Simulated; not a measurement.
# NbMo3S8: a closer look at a trial structure, part 3 of 4

The task, for NbMo3S8: compute bands, density of states and charges, tighten the relaxation, test it by its phonons and see how the gap depends on the functional.

DFT PBE, scalar-relativistic, plane waves, PAW. The steps go on from the part before.

## 4. Linear response at Γ

input.yaml

```yaml
crystal:
  lattice:
    - [5.7138538692, -3.2988612107, 0.0084870136]
    - [5.7138538692, 3.2988612107, 0.0084870136]
    - [-3.8405394976, 0.0, 6.8156926753]
  atoms:
    - { symbol: Nb, position: [0.5017374076, 0.5017374076, 0.505387028] }
    - { symbol: Mo, position: [0.0248482427, 0.4491755208, 0.4990180663] }
    - { symbol: Mo, position: [0.0248517238, 0.0248517238, 0.4990366237] }
    - { symbol: Mo, position: [0.4491755208, 0.0248482427, 0.4990180663] }
    - { symbol: S, position: [0.2531204859, 0.2531204859, 0.2636524279] }
    - { symbol: S, position: [0.755944266, 0.2531409896, 0.2636924943] }
    - { symbol: S, position: [0.2531409896, 0.755944266, 0.2636924943] }
    - { symbol: S, position: [0.7713348409, 0.7713348409, 0.3151697794] }
    - { symbol: S, position: [0.7422752838, 0.7422752838, 0.712021902] }
    - { symbol: S, position: [0.228481856, 0.7422968492, 0.712046573] }
    - { symbol: S, position: [0.7422968492, 0.228481856, 0.712046573] }
    - { symbol: S, position: [0.252157923, 0.252157923, 0.7551865246] }
basis:
  ecutwfc: 420
kpoints:
  mp_grid: { grid: [8, 8, 6] }
hamiltonian:
  xc: pbe
scf:
  occupations: { method: fermi_dirac, width: 0.15 }
output:
  eigenvalues: true
phonons:
  method: dfpt
```

Run with:

```console
dft run input.yaml --threads 4 --pin off --max-ram 8192MiB --backend cpu --events-out ev --progress --plain --runs-dir out
```

Log:

```text
Warning: RAYON_NUM_THREADS=4 ignored (pool sized by the plan → 4); use --threads N
band count auto-derived: 65 (N_el = 103.0; filled up to band 52; 64 by the electrons, moments and atoms)
Engine: dft, aarch64-unknown-linux-gnu
Pseudopotentials: kind: paw
Pseudopotential: Nb, paw, valence charge 13, recommended cutoff 420 eV (normal), Nb.paw
Pseudopotential: Mo, paw, valence charge 14, recommended cutoff 420 eV (normal), Mo.paw
Pseudopotential: S, paw, valence charge 6, recommended cutoff 420 eV (normal), S.paw
Functional definition: PBE
  parameter kappa = 0.804
  parameter beta = 0.06672455060314922
  exchange = pbe_x(kappa = kappa, mu = beta*pi^2/3)
  correlation = pbe_c(beta = beta)
Crystal: 12 atoms, lattice volume = 257.156 Å³
Basis set: ecut = 420 eV, 4975 PW (Γ), exchange–correlation on 90×90×108 points (8 copies of the dense FFT grid, shifted against one another)
Bands: 65, of which v1, the nominal top of the filled ones, is band 52 counted from 1 (51 counted from 0)
Symmetry: 2 space group operations
k-points: 196 of 384 (irreducible under 1 space group operation, time reversal used)
Non-local potential: Nb, projectors of the file, l = 0: 3, l = 1: 2, l = 2: 2, l = 3: 1
Non-local potential: Mo, projectors of the file, l = 0: 3, l = 1: 2, l = 2: 2, l = 3: 1
Non-local potential: S, projectors of the file, l = 0: 2, l = 1: 2, l = 2: 2
PAW form: soft (Blöchl's): semilocal exchange-correlation on the pseudo side does not see the compensation charge
PAW one-centre angular grid: Nb, 590 points (default); XC on 64 Gauss nodes
PAW one-centre angular grid: Mo, 590 points (default); XC on 64 Gauss nodes
PAW one-centre angular grid: S, 110 points (default); XC on 64 Gauss nodes
Initial density: superposition of atomic densities (neutral atoms: chi_scale 0, normalization atom), corrected by the library's trained network
Initial wavefunctions: pseudopotential atomic-orbital guess
Functional: x = pbe(κ = 0.804, μ = 0.2195149727645171), c = pbe(β = 0.06672455060314922)
SCF iter   1: F=—  HF=-26646.473368 eV  |F-HF|=—  |Δ(HF+E_count)|=         —  Δρ=5.83e-3  dr2=1.54e-1  ethr=1.77e-3  ⟨swp⟩=7.9  Hψ=56137  notcnv=0
preconditioner: auto → LDOS  [metal: Δε(μ)=0.011 eV  Ē_g=7.440 eV  σ=0.150 eV  W_gap=0.02  n_scr=58 (ndim 8)  ℏωp=19.5 eV  f_vac=0.123  D(μ)=3.98/eV (n_scr^D=20)  β→1.0]
SCF iter   2: F=—  HF=-26646.470277 eV  |F-HF|=—  |Δ(HF+E_count)|=   3.09e-3  Δρ=4.10e-3  dr2=1.07e-1  ethr=1.49e-4  ⟨swp⟩=2.0  Hψ=20571  notcnv=0
SCF iter   3: F=—  HF=-26646.450838 eV  |F-HF|=—  |Δ(HF+E_count)|=   1.94e-2  Δρ=7.01e-4  dr2=2.36e-3  ethr=1.04e-4  ⟨swp⟩=2.0  Hψ=18308  notcnv=0
SCF iter   4: F=—  HF=-26646.450690 eV  |F-HF|=—  |Δ(HF+E_count)|=   1.48e-4  Δρ=1.96e-4  dr2=1.60e-4  ethr=2.29e-6  ⟨swp⟩=2.0  Hψ=18494  notcnv=0
SCF iter   5: F=—  HF=-26646.450679 eV  |F-HF|=—  |Δ(HF+E_count)|=   1.12e-5  Δρ=5.48e-5  dr2=1.28e-5  ethr=1.55e-7  ⟨swp⟩=2.0  Hψ=20119  notcnv=0
SCF iter   6: F=—  HF=-26646.450682 eV  |F-HF|=—  |Δ(HF+E_count)|=   3.19e-6  Δρ=1.55e-5  dr2=6.89e-7  ethr=1.24e-8  ⟨swp⟩=2.0  Hψ=18859  notcnv=0
SCF iter   7: F=—  HF=-26646.450788 eV  |F-HF|=—  |Δ(HF+E_count)|=   1.07e-4  Δρ=4.62e-6  dr2=6.03e-8  ethr=6.69e-10  ⟨swp⟩=2.0  Hψ=18533  notcnv=0
SCF iter   8: F=—  HF=-26646.450788 eV  |F-HF|=—  |Δ(HF+E_count)|=   4.59e-8  Δρ=1.12e-6  dr2=2.87e-9  ethr=5.85e-11  ⟨swp⟩=2.0  Hψ=19757  notcnv=0
SCF iter   9: F=—  HF=-26646.450788 eV  |F-HF|=—  |Δ(HF+E_count)|=   2.28e-9  Δρ=3.46e-7  dr2=3.21e-10  ethr=2.78e-12  ⟨swp⟩=2.0  Hψ=20167  notcnv=0
SCF iter  10: F=—  HF=-26646.450788 eV  |F-HF|=—  |Δ(HF+E_count)|=  1.49e-10  Δρ=9.71e-8  dr2=1.99e-11  ethr=1.00e-12  ⟨swp⟩=2.1  Hψ=17860  notcnv=0
SCF iter  11: F=-26646.450788 eV  HF=-26646.450788 eV  |F-HF|=0.00e0  |Δ(HF+E_count)|=  1.82e-11  Δρ=2.10e-8  dr2=7.34e-13  ethr=1.00e-12  ⟨swp⟩=6.5  Hψ=58064  notcnv=0
the search or the solves at the SCF's close seem to have found levels that the self-consistency loop had missed (the run counts 2). By its estimate they hold under 1e-12 electrons; where the run keeps them, the occupations were computed again with them
SCF 1 converged in 11 iterations: F = -26646.450788 eV  dr2 = 7.34e-13
DFPT response loops at Γ: preconditioner auto → Kerker (q_TF=auto, 2.342 Å⁻¹) (partly filled bands, converged f_vac=0.124); β = 1.00, the filter's whole step (`scf.mixing.beta` (0.50) is not read by the response loops under this deck's `scf.mixing.preconditioner`; to damp them name `kerker` or `kerker_dos`, under which they read `scf.mixing.beta`, and type it under 1.00, their step now; both keys bind the ground state too); Broyden in place of MSR1
the run's response loops start from zero, take more passes and end by a threshold: the memory limit or budget leaves too little room for the subspace of the ground state's own states beside the solves, or none could be made (phonons.method)
```

It took 41 min on 4 threads of Arm Neoverse V1, shared host.

It was stopped at the time limit.

(Continued in part 4 of 4.)
